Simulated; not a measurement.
# GdAl (P4/mmm, relaxed from a CsCl start): how the settings move a single-point run, part 2 of 2

How sensitive is a single-point run of GdAl (P4/mmm, relaxed from a CsCl start) to its settings? A reference run comes first, then four runs with altered input.

Reference level DFT PBE+U, scalar-relativistic, plane waves, PAW. Earlier steps stand in the parts before.

## Step 7: Variant: xc pbesol, occupations.method methfessel_paxton, occupations.width 0.005, lower_state_search left out

The input, input.yaml:

```yaml
crystal:
  lattice:
    - [3.6285856449, 0.0, 0.0]
    - [0.0, 3.6285856449, 0.0]
    - [0.0, 0.0, 7.3419619355]
  atoms:
    - { symbol: Gd, position: [0.0, 0.0, 0.0], spin: 7.0 }
    - { symbol: Al, position: [0.5, 0.5, 0.2499979899] }
    - { symbol: Gd, position: [0.0, 0.0, 0.5], spin: -7.0 }
    - { symbol: Al, position: [0.5, 0.5, 0.7500020101] }
basis:
  ecutwfc: 420
  ecutrho_ratio: 4
kpoints:
  mp_grid: { grid: [8, 8, 4] }
hamiltonian:
  xc: pbesol
  hubbard: { sites: [{ species: Gd, l: f, u_eff: 6.0 }] }
scf:
  occupations: { method: methfessel_paxton, width: 0.005 }
output:
  forces: true
  stress: true
magnetization:
  spin_polarized: true
```

On the command line:

```sh
> dft run input.yaml --threads 2 --pin off --max-ram 2662MiB --backend cpu --events-out ev --progress --plain --runs-dir out
```

The program printed:

```text
Warning: RAYON_NUM_THREADS=2 ignored (pool sized by the plan → 2); use --threads N
Gd: projections on atomic orbitals take those of the free atom [Kr 4d10] 4f7 5s2 5p6 5d1 6s2, of charge +0.00 (hamiltonian.pseudopotentials.projection_atoms); the dataset's partial waves leave at most 2.5e-4 of an orbital's norm unspanned inside its sphere
Al: projections on atomic orbitals take those of the free atom [Ne] 3s2 3p1, of charge +0.00 (hamiltonian.pseudopotentials.projection_atoms); the dataset's partial waves leave at most 3.3e-8 of an orbital's norm unspanned inside its sphere
Engine: dft, aarch64-unknown-linux-gnu
Pseudopotentials: kind: paw
Pseudopotential: Gd, paw, valence charge 18, recommended cutoff 420 eV (normal), Gd.paw
Pseudopotential: Al, paw, valence charge 3, recommended cutoff 420 eV (normal), Al.paw
Functional definition: PBEsol
  exchange = pbesol_x
  correlation = pbesol_c
Crystal: 4 atoms, lattice volume = 96.669 Å³
Basis set: ecut = 420 eV, 1849 PW (Γ), exchange–correlation on 50×50×100 points (8 copies of the dense FFT grid, shifted against one another)
Bands: 36, of which v1, the nominal top of the filled ones, is band 21 counted from 1 (20 counted from 0)
Symmetry: 16 space group operations
Space group: P4/mmm (ITA 123), of the structure as read, at distance tolerance 4.6e-5 Å
Magnetic group: BNS 123.348 (UNI 1008), of the structure as read, at distance tolerance 4.6e-5 Å
k-points: 45 of 256
Non-local potential: Gd, projectors of the file, l = 0: 3, l = 1: 2, l = 2: 2, l = 3: 3
Non-local potential: Al, projectors of the file, l = 0: 2, l = 1: 2, l = 2: 1
PAW form: soft (Blöchl's): semilocal exchange-correlation on the pseudo side does not see the compensation charge
PAW frozen core: Gd, regenerated for the run's functional, and the local potential with it (the file was generated under x = pbe(κ = 0.804, μ = 0.2195149727645171), c = pbe(β = 0.06672455060314922))
PAW frozen core: Al, regenerated for the run's functional, and the local potential with it (the file was generated under x = pbe(κ = 0.804, μ = 0.2195149727645171), c = pbe(β = 0.06672455060314922))
PAW one-centre angular grid: Gd, 590 points (default); XC on 64 Gauss nodes
PAW one-centre angular grid: Al, 110 points (default); XC on 64 Gauss nodes
Initial density: superposition of atomic densities (chi_scale 0.1, normalization cell, long waves kept (reshape's long-wave potential 0.00 eV rms))
Starting magnetic order: antiferromagnet; a translation exchanges its spin sublattices: spin-degenerate at every k-point
Initial wavefunctions: pseudopotential atomic-orbital guess
Functional: x = pbesol(κ = 0.804, μ = 0.12345679012345678), c = pbesol(β = 0.046)
SCF iter   1: F=—  HF=-19505.609042 eV  |F-HF|=—  |Δ(HF+E_count)|=         —  Δρ=3.59e-2 (↑3.59e-2 ↓3.59e-2)  dr2=1.74e0  dr2_m=7.20e-1  M=0.000 μB ∫|m|=14.439 μB  β_m=0.30  ethr=3.10e-3  ⟨swp⟩=5.9  Hψ=14167  notcnv=0  defer=24
preconditioner: auto → none  [insulator: Δε(μ)=0.034 eV  Ē_g=13.189 eV  σ=0.005 eV  W_gap=1.00  n_scr=16 (ndim 8)  ℏωp=23.3 eV  f_vac=0.000  D(μ)=-0.00/eV (n_scr^D=0)  ε∞_Penn≈4.1]
SCF iter   2: F=—  HF=-19505.725673 eV  |F-HF|=—  |Δ(HF+E_count)|=   1.17e-1  Δρ=2.55e-2 (↑2.55e-2 ↓2.55e-2)  dr2=3.36e-1  dr2_m=4.71e-1  M=0.000 μB ∫|m|=14.568 μB  β_m=0.57  ethr=3.10e-3  ⟨swp⟩=2.7  Hψ=7206  notcnv=0
SCF iter   3: F=—  HF=-19506.364203 eV  |F-HF|=—  |Δ(HF+E_count)|=   6.39e-1  Δρ=9.86e-3 (↑9.86e-3 ↓9.84e-3)  dr2=3.09e-1  dr2_m=2.42e-2  M=0.000 μB ∫|m|=14.785 μB  β_m=0.53  ethr=7.99e-4  ⟨swp⟩=2.8  Hψ=7434  notcnv=0  defer=2
SCF iter   4: F=—  HF=-19506.334432 eV  |F-HF|=—  |Δ(HF+E_count)|=   2.98e-2  Δρ=1.49e-3 (↑1.38e-3 ↓1.49e-3)  dr2=2.51e-3  dr2_m=1.15e-3  M=0.004 μB ∫|m|=14.940 μB  β_m=0.61  ethr=7.36e-4  ⟨swp⟩=4.0  Hψ=8109  notcnv=0
SCF iter   5: F=—  HF=-19506.339603 eV  |F-HF|=—  |Δ(HF+E_count)|=   5.17e-3  Δρ=8.76e-4 (↑8.76e-4 ↓3.24e-4)  dr2=7.04e-3  dr2_m=1.84e-4  M=-0.015 μB ∫|m|=14.964 μB  β_m=0.61  ethr=5.98e-6  ⟨swp⟩=3.8  Hψ=8051  notcnv=0
SCF iter   6: F=—  HF=-19506.342146 eV  |F-HF|=—  |Δ(HF+E_count)|=   2.54e-3  Δρ=1.05e-3 (↑6.15e-4 ↓1.05e-3)  dr2=2.60e-2  dr2_m=8.48e-5  M=0.007 μB ∫|m|=14.970 μB  β_m=0.40  ethr=5.98e-6  ⟨swp⟩=4.6  Hψ=7275  notcnv=0  recentre
SCF iter   7: F=—  HF=-19506.339669 eV  |F-HF|=—  |Δ(HF+E_count)|=   2.48e-3  Δρ=2.76e-4 (↑2.76e-4 ↓2.56e-4)  dr2=3.02e-5  dr2_m=5.81e-5  M=-0.002 μB ∫|m|=14.982 μB  β_m=0.70  ethr=5.98e-6  ⟨swp⟩=3.8  Hψ=6366  notcnv=0
SCF iter   8: F=—  HF=-19506.339829 eV  |F-HF|=—  |Δ(HF+E_count)|=   1.59e-4  Δρ=9.71e-5 (↑8.61e-5 ↓9.71e-5)  dr2=1.28e-5  dr2_m=4.78e-6  M=0.001 μB ∫|m|=14.997 μB  β_m=0.85  ethr=7.18e-8  ⟨swp⟩=2.5  Hψ=6718  notcnv=0
Initial density: handed on by an earlier stage of this run
iter 1 solved again at ethr=2.77e-8 eV; its pass at ethr=2.38e-6 eV (dr2=1.16e-5 eV) is discarded
SCF iter   1: F=—  HF=-19506.339831 eV  |F-HF|=—  |Δ(HF+E_count)|=         —  Δρ=9.46e-5 (↑8.34e-5 ↓9.46e-5)  dr2=1.22e-5  dr2_m=4.69e-6  M=0.001 μB ∫|m|=14.997 μB  ethr=2.77e-8  ⟨swp⟩=3.6  Hψ=27344  notcnv=0
iteration 1: the SCF starts in the orbital order of the open f shells that the search before it chose, by its bands or by converging an SCF in each of two, with that order's moments; no other order was found more than 0.2 meV higher (one found slightly lower counts as degenerate)
preconditioner: auto → Kerker (q_TF=auto, 2.374 Å⁻¹)  [metal: Δε(μ)=0.001 eV  Ē_g=13.431 eV  σ=0.005 eV  W_gap=0.10  n_scr=16 (ndim 8)  ℏωp=23.3 eV  f_vac=0.000  D(μ)=5.23/eV (n_scr^D=54)]
spin=Collinear: Kerker preconditioning applied to the charge; magnetization (m = ρ↑ − ρ↓) channel mixes plain (no charge-response kernel on spin).
SCF iter   2: F=—  HF=-19506.339847 eV  |F-HF|=—  |Δ(HF+E_count)|=   1.59e-5  Δρ=6.60e-5 (↑6.60e-5 ↓4.78e-5)  dr2=6.80e-5  dr2_m=5.35e-7  M=-0.001 μB ∫|m|=15.000 μB  β_m=0.30  ethr=2.77e-8  ⟨swp⟩=2.5  Hψ=6682  notcnv=0
SCF iter   3: F=—  HF=-19506.339842 eV  |F-HF|=—  |Δ(HF+E_count)|=   5.26e-6  S|Δr|=    0.00e0  Δρ=4.45e-5 (↑4.45e-5 ↓3.02e-5)  dr2=3.37e-5  dr2_m=2.66e-7  M=-0.001 μB ∫|m|=15.000 μB  β_m=0.49  ethr=2.77e-8  ⟨swp⟩=2.0  Hψ=4048  notcnv=0
SCF iter   4: F=—  HF=-19506.339839 eV  |F-HF|=—  |Δ(HF+E_count)|=   3.53e-6  S|Δr|=    0.00e0  Δρ=1.60e-5 (↑1.60e-5 ↓8.99e-6)  dr2=2.55e-6  dr2_m=6.17e-8  M=-0.001 μB ∫|m|=15.001 μB  β_m=0.52  ethr=2.77e-8  ⟨swp⟩=1.9  Hψ=3483  notcnv=0
SCF iter   5: F=-19506.339838 eV  HF=-19506.339838 eV  |F-HF|=3.11e-9  |Δ(HF+E_count)|=   1.09e-7  S|Δr|=    0.00e0  Δρ=6.85e-6 (↑5.13e-6 ↓6.85e-6)  dr2=8.51e-8  dr2_m=1.89e-8  M=-0.001 μB ∫|m|=15.002 μB  ethr=2.38e-10  ⟨swp⟩=3.9  Hψ=11034  notcnv=0
SCF 1 converged in 5 iterations: F = -19506.339838 eV  dr2 = 8.51e-8
this state was not tested for a lower state beside it, because cold or Methfessel-Paxton smearing, or corrected tetrahedra, fill the levels in a way that the test cannot read (fill_not_monotonic; see scf.lower_state_search)
SCF converged after 13 iterations (8 of them in the search for the orbital order of the open f shells)
Magnetization: -0.0007 μB (20.9997 up, 21.0003 down)
Absolute magnetization: 15.0035 μB (∫|ρ↑−ρ↓|, with the PAW one-centre terms)
Spin contamination: 7.2346 ħ² per cell (⟨S²⟩ above its minimum at these occupations)
Per-site moments (μB) at R_I (Å): [(7.215431166448859, 1.3013239451824403), (-0.00011964064991993512, 1.3013239451824403), (-7.215591950391669, 1.3013310290955835), (-0.00011964064992019921, 1.3013239451824403)]
Free energy (F): -19506.339838 eV
Harris-Foulkes:  -19506.339838 eV  (|F-HF|=3.11e-9)
Internal energy: -19506.339816 eV  (E = F + TS)
E sigma→0 (E₀):  -19506.339833 eV
Entropy (-TS):   -0.000022 eV (-0.005 meV/atom)
Fermi energy:    10.978102 eV
Step filling:    the computed levels leave a gap of 0.0003 eV = 0.1 smearing widths at the electron count; against every level under it full and every level over it empty, smearing changes F+E_penalty+E_count by -0.020 meV and its σ→0 estimate by -0.015 meV
--- Per-component energies (eV) ---
  E_band       = -119.812818
  E_kinetic    = 854.666072
  E_local      = -4727.775837  (includes V_loc(G=0)·N_el)
  E_nonlocal   = 596.246891
  E_hartree    = 1988.053252
  E_xc         = -542.975931
  E_vxc        = -564.204500  (∫ρ·V_xc dr)
  E_hubbard    = 0.118314  (on-site DFT+U / exact-exchange correction)
  E_vhub       = -41.824092  (the Hubbard potential's part of the band-sum identity)
  E_paw        = -13598.856160  (= ΣΔE_a)
  E_vpaw       = -213.034419  (= ΣTr[D̂ρ^β])
  E_aug_tail   = -0.000004  (compensation charges beyond the density's cutoff)
  E_ewald      = -4077.177032
  E_core_change = 1.360620  (= ΣΔE_core)
  E_smearing   = -0.000022  (= −TS)
  E_closure    = -0.000000  (closes the sum)
  Σ components = -19506.339838   (vs F -19506.339838, Δ=0.00e0)
--- Forces (eV/Å), atoms counted from 1 ---
  atom   1  Gd     0.00000000     0.00000000     0.00000000
  atom   2  Al     0.00000000     0.00000000    -0.00021972
  atom   3  Gd    -0.00000000    -0.00000000     0.00000000
  atom   4  Al     0.00000000     0.00000000     0.00021972
  max |Σ_I F_I| component: 2.76e-30 eV/Å
--- Stress (GPa, compression-positive) ---
       -2.468093       0.000000       0.000000
        0.000000      -2.468093       0.000000
        0.000000       0.000000      -2.429712
  P = ⅓ Tr σ = -2.4553 GPa (-24.553 kbar)
Occupation matrices written to <dir>
```

It took 27 s on 2 threads of Arm Neoverse V2, shared host; peak memory 0.57 GiB.

After a change of functional the difference of the totals has no physical meaning; the pressure goes from 0.0 to -2.5 GPa and the absolute moment goes from 15.06 to 15.00 μB. The smearing and search for lower states changed too.

## Step 8: Comparison

What follows sums up all 2 parts.

| run | ending | energy change | pressure (GPa) | gap (eV) | abs. moment (μB) | force (eV/Å) | cycles | time |
| --- | --- | --- | --- | --- | --- | --- | --- | --- |
| reference | converged | 0 | 0.0 | 0.00 | 15.06 | 0.00 | - | 68 s |
| 1: pseudopotentials.kind nc, lower_state_search left out | refused | - | - | - | - | - | - | 0.03 s |
| 2: symmetry.detect false, ecutwfc 22.0 Ry, lower_state_search left out | converged | +145.9 meV/atom | 0.1 | 0.00 | 15.06 | 0.00 | 9 | 37 s |
| 3: occupations.method tetrahedron, n_extra_bands 8, width left out, lower_state_search left out | converged | +1.0 meV/atom (σ→0) | -0.1 | 0.00 | 15.05 | 0.00 | 15 | 23 s |
| 4: xc pbesol, occupations.method methfessel_paxton, occupations.width 0.005, lower_state_search left out | converged | not comparable | -2.5 | 0.00 | 15.00 | 0.00 | 13 | 27 s |

Times don't compare one to one where runs were asked for different outputs or read a saved state (see the inputs); cycles may leave out searches for a lower state.

Residual by cycle in the longest SCF loop of each run; runs are numbered as in the table. The quantity is the density residual dr2, in eV.

```
cycle  reference   run 2    run 3    run 4
    1    1.3e-10    2.14     3.16     1.74
    2    8.6e-11    0.27     1.29    0.336
    4          -  0.0408   0.0145  0.00251
    5          -  7.2e-4   0.0128  0.00704
    6          -  2.6e-5  0.00221    0.026
    7          -  3.2e-6  0.00148   3.0e-5
    9          -  2.5e-9   6.4e-6        -
   10          -       -   2.8e-5        -
   11          -       -   4.1e-6        -
   12          -       -   1.9e-7        -
   14          -       -  6.2e-10        -
   15          -       -  6.1e-11        -
```

**Reading.** Run 2 ran under the cutoff that the potentials recommend, as the log warns, so basis error is mixed into its values. 1 of the 4 altered inputs did not end normally.
